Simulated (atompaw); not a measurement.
# Pseudopotential generation for Tc: PAW (atompaw), LDA (PW92)

Do these settings give a usable potential? It is generated, then checked for scattering, ghosts and hardness.

Program: atompaw 4.2.0.5. Reference atom: LDA (PW92), scalar-relativistic, spherical and spin-unpolarised. All values are calculated.

## (1) The design

The settings as typed:

| Item | Value |
| --- | --- |
| element | technetium (Tc, Z = 43) |
| type | PAW |
| frozen core | [Ar] 3d10 4s2 |
| valence charge | 13 |
| reference configuration | 4p6 4d5 5s1 5p0 (charge +1) |
| partial waves | 5s (bound): rc 2.45 bohr; 5s channel at -0.4 Ry: rc 2.45 bohr; 4p (bound): rc 1.80 bohr; 5p (bound, empty): rc 1.80 bohr; 4d (bound): rc 2.00 bohr; 4d channel at -0.1 Ry: rc 2.00 bohr |
| local potential | ultrasoft scheme with l = 3 at 1 Ry, radius 2.45 bohr |
| core correction | smooth core density matched at 2.00 bohr |
| augmentation charge | sinc compensation charge, radius 2.45 bohr; PAW radius 2.45 bohr; waves and projectors: custom rrkj gramschmidtortho |

The nodes and maxima of the atom's own shells, from an earlier all-electron run, set the scale for the radii.

All-electron outer shells of the reference configuration (LDA (PW92), scalar-relativistic, ld1.x):

```csv
shell,level (eV),outermost node (bohr),outermost maximum (bohr)
3d,-257.78,–,0.31
4s,-81.03,0.50,0.95
4p,-53.05,0.51,1.03
4d,-14.31,0.50,1.27
5s,-11.72,1.27,2.62
5p,-7.08,1.44,3.24
```

## (2) The generation run

The input, Tc.input:

```
Tc 43
LDA-PW scalarrelativistic loggrid 1500 logderivrange -6 5 276
5 5 4 0 0 0
5 0 1
5 1 0
4 2 5
0 0 0
c
c
c
c
v
c
c
v
v
c
v
2
2.45 2.45 2.45 2.00
y
-0.4
n
n
y
-0.1
n
custom rrkj gramschmidtortho sinc
3 1 ultrasoft
2.45
2.45
1.80
1.80
2.00
2.00
PWSCFOUT
UPFDX 0.0125d0 UPFXMIN -7.d0 UPFZMESH 43.d0
END
```

Command:

```bash
$ atompaw < Tc.input > Tc.log
```

The output, the file Tc (summary file):

```text
 Completed calculations for Tc (AE)

 Exchange-correlation type: LDA, Perdew-Wang correlation

 Radial integration grid is logarithmic 
 r0 =   2.0011262E-04 h =   8.6048428E-03   n =      1500 rmax =   8.0000000E+01

 Scalar relativistic calculation

 AEatom converged in  27 iterations
   nz     =  43.00
   delta  =       9.162343296213E-16

 All Electron Orbital energies:         
  n  l      occupancy      energy
  1  0      2.0000000E+00 -1.5323068E+03
  2  0      2.0000000E+00 -2.1914836E+02
  3  0      2.0000000E+00 -3.8592073E+01
  4  0      2.0000000E+00 -5.9554725E+00
  5  0      1.0000000E+00 -8.6132405E-01
  2  1      6.0000000E+00 -1.9633757E+02
  3  1      6.0000000E+00 -3.1104499E+01
  4  1      6.0000000E+00 -3.8987789E+00
  5  1      0.0000000E+00 -5.2036585E-01
  3  2      1.0000000E+01 -1.8946690E+01
  4  2      5.0000000E+00 -1.0515059E+00

 Total energy
   Total                    :    -8561.89814544530236

 ---
 Completed calculations for Tc (SC)

 Exchange-correlation type: LDA, Perdew-Wang correlation

 Radial integration grid is logarithmic 
 r0 =   2.0011262E-04 h =   8.6048428E-03   n =      1500 rmax =   8.0000000E+01

 Scalar relativistic calculation

 SCatom converged in   2 iterations
   nz     =  43.00
   delta  =       3.870129711757E-17

 Valence Electron Orbital energies:         
  n  l      occupancy      energy
   5  0      1.0000000E+00 -8.6132405E-01
   4  1      6.0000000E+00 -3.8987789E+00
   5  1      0.0000000E+00 -5.2036585E-01
   4  2      5.0000000E+00 -1.0515059E+00

 Total energy
   Total                    :    -8561.89814544946967
   Valence                  :     -341.89282729153001

 PAW parameters: 
       lmax =            2
         rc =    2.4522015109550135     
        irc =         1095
   rc_shape =    2.4522015109550135     
    rc_vloc =    2.4522015109550135     
    rc_core =    2.0118545383186186     
   Vloc: Non norm-conserving form with l= 3;e=   1.0000E+00
   Projector type: RRKJ pseudization + Gram-Schmidt ortho.
   Sinc^2 compensation charge shape zeroed at rc

 Number of basis functions     6
 No.   n  nodes  l      Energy         Cp coeff         Occ
  1    5    4    0   -0.8613241E+00  0.1000000E+01  0.1000000E+01
  2  999    5    0   -0.4000000E+00  0.2446349E-02  0.0000000E+00
  3    4    2    1   -0.3898779E+01  0.1000000E+01  0.6000000E+01
  4    5    3    1   -0.5203658E+00  0.8803096E+00  0.0000000E+00
  5    4    1    2   -0.1051506E+01  0.1000000E+01  0.5000000E+01
  6  999    2    2   -0.1000000E+00 -0.7914684E-01  0.0000000E+00

 Eigenvalues of overlap operator (in the basis of projectors):
    1        1.99835429E-01
    2        5.14156155E-01
    3        1.18759688E+00
    4        4.05876572E+00
    5        6.23436889E+00
    6        3.99172672E+01

 Orbital leakage outside PAW augmentation regions
   orb  is_core?  %out_of_sphere
   1 0    T           0.00
   2 0    T           0.00
   3 0    T           0.00
   4 0    T           0.25
   5 0    F          69.04
   2 1    T           0.00
   3 1    T           0.00
   4 1    F           0.99
   5 1    F          86.11
   3 2    T           0.00
   4 2    F          14.18

 Summary of PAW energies
   Total valence energy     :   -341.89283185813275
   Smooth energy            :     17.34112794107698
   One center               :   -359.23395979920974
   Smooth kinetic           :     38.18310095106548
   Vloc energy              :    -14.26743388459164
   Smooth exch-corr         :    -11.61480296142918
   One-center xc            :   -235.64684877439049
```

It took 2.8 s on 1 thread, shared host.

Partial waves on a coarse radial grid (AE all-electron, PS pseudo):

```tsv
r (bohr)	4d AE	4d PS	4p AE	4p PS
0.094	-0.1362	0.0010	0.3332	0.0199
0.188	-0.3478	0.0077	-0.2070	0.0779
0.283	-0.3837	0.0255	-0.5483	0.1700
0.377	-0.2649	0.0576	-0.4579	0.2864
0.471	-0.0721	0.1059	-0.1367	0.4180
0.565	0.1364	0.1701	0.2357	0.5538
0.660	0.3298	0.2487	0.5643	0.6844
0.754	0.4895	0.3360	0.8047	0.7972
0.848	0.6134	0.4272	0.9570	0.8857
0.942	0.7032	0.5166	1.0332	0.9449
1.037	0.7635	0.5989	1.0500	0.9725
1.131	0.7983	0.6675	1.0240	0.9689
1.225	0.8134	0.7196	0.9700	0.9377
1.319	0.8134	0.7534	0.8994	0.8846
1.413	0.8020	0.7687	0.8203	0.8159
1.508	0.7820	0.7672	0.7379	0.7380
1.602	0.7563	0.7518	0.6579	0.6587
1.696	0.7267	0.7266	0.5818	0.5821
1.790	0.6945	0.6952	0.5112	0.5112
1.885	0.6606	0.6609	0.4461	0.4461
1.979	0.6264	0.6264	0.3880	0.3880
2.073	0.5922	0.5922	0.3363	0.3363
2.167	0.5586	0.5586	0.2905	0.2905
2.262	0.5253	0.5253	0.2498	0.2498
2.356	0.4935	0.4935	0.2147	0.2147
2.450	0.4629	0.4629	0.1841	0.1841
```

## (3) Does it scatter like the atom?

Taken from the files of the generation run. The phase is arctan(r·u′/u) with u = r·R, unwrapped, with energies in Ry. A pole is an energy at which the radial function vanishes at the test radius. The pseudo phase is shifted by a multiple of π to meet the all-electron one at the reference energy. Levels narrower than the energy grid can be missing from the poles. Where the grid stepped over a known ghost or core level, its pole and its step of π were put in at the level's energy. The last column is the largest difference on the grid between −1 and +1 Ry.

| channel | radius (bohr) | reference (Ry) | poles AE | poles PS | window around the reference with phases within 0.05 rad (Ry) | largest difference near zero (rad) |
| --- | --- | --- | --- | --- | --- | --- |
| s | 2.45 | -0.86 | -5.91, 2.48 | -2.33, 2.44 | -2.3 to 4.4 | 0.000 |
| p | 2.45 | -0.52 | -3.78, 3.85 | -3.78, 0.29 | below -0.1 | 2.718 |
| d | 2.45 | -1.05 | -0.53 | -0.53 | the whole range | 0.000 |

Phases (rad) along the scan:

```tsv
E (Ry)	p AE	p PS	s AE	s PS
-6.00	1.371	1.369	-0.046	1.379
-5.52	1.355	1.353	-1.739	1.368
-5.04	1.331	1.328	-1.770	1.355
-4.56	1.279	1.276	-1.792	1.338
-4.08	0.825	0.813	-1.815	1.318
-3.60	-1.683	-1.685	-1.843	1.291
-3.12	-1.771	-1.774	-1.880	1.256
-2.64	-1.818	-1.822	-1.931	1.202
-2.16	-1.863	-1.868	-2.009	-2.002
-1.68	-1.921	-1.926	-2.146	-2.146
-1.20	-2.004	-2.008	-2.433	-2.433
-0.72	-2.146	-2.147	-3.102	-3.102
-0.24	-2.433	-2.444	-3.918	-3.918
0.24	-3.078	-4.251	-4.308	-4.308
0.72	-3.868	-6.387	-4.483	-4.483
1.20	-4.266	-7.110	-4.580	-4.580
1.68	-4.448	-7.414	-4.642	-4.643
2.16	-4.549	-7.564	-4.687	-4.689
2.64	-4.614	-7.651	-4.724	-4.728
3.12	-4.660	-7.709	-4.755	-4.763
3.60	-4.696	-7.750	-4.785	-4.800
4.08	-4.727	-7.781	-4.816	-4.845
4.56	-4.755	-7.805	-4.850	-4.912
```

## (4) Cutoff and ghost test in a Bessel basis

A separate test, outside the generator: the pseudo-atom's Hamiltonian at the reference potential is diagonalised in spherical Bessel functions j_l(qr) that vanish at 20 bohr, with q² up to the cutoff.

All-electron valence levels (Ry): 5s -0.8613, 4p -3.8988, 5p -0.5204, 4d -1.0515. The lowest levels of each channel (Ry) by cutoff; the last column sums, over occupied levels, occupation times the distance from the level at 400 Ry. A positive value at high cutoff is not a bound level.

```tsv
cutoff (Ry)	s #1	s #2	p #1	p #2	d #1	f #1	Σ f·Δε (mRy)
8	-1.2619	-0.8607	-3.4855	-0.4504	-0.6562	-0.0590	4456.3
10	-1.7166	-0.8610	-3.6804	-0.4763	-0.7900	-0.0591	2617.8
15	-2.1783	-0.8613	-3.8661	-0.5072	-0.9761	-0.0592	573.3
18	-2.2917	-0.8613	-3.8854	-0.5113	-1.0324	-0.0592	175.5
21	-2.3167	-0.8613	-3.8939	-0.5135	-1.0458	-0.0592	57.4
30	-2.3281	-0.8614	-3.8982	-0.5170	-1.0510	-0.0592	6.0
35	-2.3285	-0.8614	-3.8983	-0.5191	-1.0511	-0.0592	4.5
40	-2.3286	-0.8614	-3.8985	-0.5199	-1.0513	-0.0592	2.1
45	-2.3287	-0.8614	-3.8987	-0.5201	-1.0514	-0.0592	0.8
50	-2.3287	-0.8614	-3.8987	-0.5201	-1.0514	-0.0592	0.6
55	-2.3287	-0.8614	-3.8987	-0.5202	-1.0514	-0.0592	0.6
400	-2.3287	-0.8614	-3.8988	-0.5204	-1.0515	-0.0592	0.0
```

The sum stays within 10 mRy from 30 Ry and within 1 mRy from 45 Ry. The sum leaves out empty levels, which can need more. Ghost test: ghost state, bound below the all-electron valence or empty levels of the same l: s at -31.7 eV.

## (5) Results

```
                                                quantity                              value
               cutoffs for 10 and 1 mRy, occupied levels                    30 Ry and 45 Ry
                                            bound ghosts                     s at -31.68 eV
largest phase difference near zero energy, channels read                          2.718 rad
         lowest eigenvalue of the overlap (Bessel basis)                          0.198 (p)
        share of valence orbitals outside the PAW sphere  5s 69 %, 4p 1 %, 5p 86 %, 4d 14 %
                                                UPF file                            written
```

In words: A bound ghost (s) makes it unfit for use: electrons can fall into a state that the atom doesn't have. It counts as soft on the atom at that tolerance, with 30 Ry needed at the looser tolerance. Near zero energy the largest phase difference among the channels read is 2.72 rad, in the p channel. The pseudo curves have a pole with no partner nearby in the atom's: p at 0.29 Ry. At positive energy that is a spurious or a displaced resonance.
